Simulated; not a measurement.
# HfO3F: one candidate of a structure search

Aim: relax a trial structure of HfO3F and see where it ends.

Program: an electronic-structure code. Level of theory: DFT PBE, scalar-relativistic, plane waves, PAW. These are calculated values, not measurements.

**1. The starting structure**

Symmetry: P4mm, No. 99, tetragonal system. Conventional cell: a = 3.528 Å, b = 3.528 Å, c = 3.798 Å, α = 90.00°, β = 90.00°, γ = 90.00°. Around Hf (site symmetry 4mm) lie 12 O at 2.50 to 2.66 Å. O (site symmetry 4mm) is surrounded by 1 F at 1.62 Å. Around O (site symmetry 2mm) lie 2 F at 1.77 Å and 4 O at 2.49 Å and 2 Hf at 2.52 Å. Around F (site symmetry 4mm) lie 5 O at 1.62 to 1.77 Å.

Structure file:

```
CELL_PARAMETERS angstrom
3.52839 0.00000 0.00000
0.00000 3.52839 0.00000
0.00000 0.00000 3.79813
ATOMIC_POSITIONS crystal
Hf 0.00000 0.00000 0.00000
O 0.50000 0.50000 0.95090
O 0.50000 0.00000 0.47420
O 0.00000 0.50000 0.47420
F 0.50000 0.50000 0.52510
```

A structure generator made this guess: species swapped into a database cell of RbNbO3 (P4mm, No. 99), with Hf on the Rb sites and F on the Nb sites. Its size is a rough estimate.

**2. The guess as it stands, on a coarse mesh**

The input, input.yaml:

```yaml
crystal:
  lattice:
    - [3.52839257, 0.0, 0.0]
    - [0.0, 3.52839257, 0.0]
    - [0.0, 0.0, 3.79813091]
  atoms:
    - { symbol: Hf, position: [0.0, 0.0, 0.0] }
    - { symbol: O, position: [0.5, 0.5, 0.95090002] }
    - { symbol: O, position: [0.5, 0.0, 0.47420001] }
    - { symbol: O, position: [0.0, 0.5, 0.47420001] }
    - { symbol: F, position: [0.5, 0.5, 0.52509999] }
basis:
  ecutwfc: 420
kpoints:
  mp_grid: { grid: [6, 6, 4] }
hamiltonian:
  xc: pbe
scf:
  occupations: { method: gaussian, width: 0.1 }
  lower_state_search: "off"
output:
  forces: true
  stress: true
  eigenvalues: true
```

The run is started by

```bash
$ dft run input.yaml --threads 1 --pin off --max-ram 2560MiB --backend cpu --events-out ev --progress --plain --runs-dir out
```

Standard output (excerpt; [...] marks lines left out):

```text
[...]
SCF converged after 9 iterations
Free energy (F): -18222.604622 eV
[...]
E sigma→0 (E₀):  -18222.598682 eV
Entropy (-TS):   -0.011879 eV (-2.376 meV/atom)
Fermi energy:    15.363524 eV
[...]
--- Forces (eV/Å), atoms counted from 1 ---
  atom   1  Hf     0.00000000     0.00000000     1.26750276
  atom   2  O      0.00000000     0.00000000     6.24051478
  atom   3  O      0.00000000     0.00000000    -0.77734061
  atom   4  O      0.00000000     0.00000000    -0.77734061
  atom   5  F     -0.00000000     0.00000000    -5.95309702
[...]
--- Stress (GPa, compression-positive) ---
       17.902059       0.000000      -0.000000
        0.000000      17.902059       0.000000
       -0.000000       0.000000       4.647501
  P = ⅓ Tr σ = 13.4839 GPa (134.839 kbar)
--- Band table (eV; the first three rows and the last of 30) ---
[...]
```

It took 4.4 s on 1 thread of Intel Xeon Platinum 8259CL at 2.50GHz (Skylake/Cascade Lake), shared host; peak memory 0.41 GiB.

From the probe: pressure 13.5 GPa, largest force 6.24 eV/Å, gap on this mesh none (metal). A cheap, loose relaxation comes first.

(Continued in part 2 of 4.)
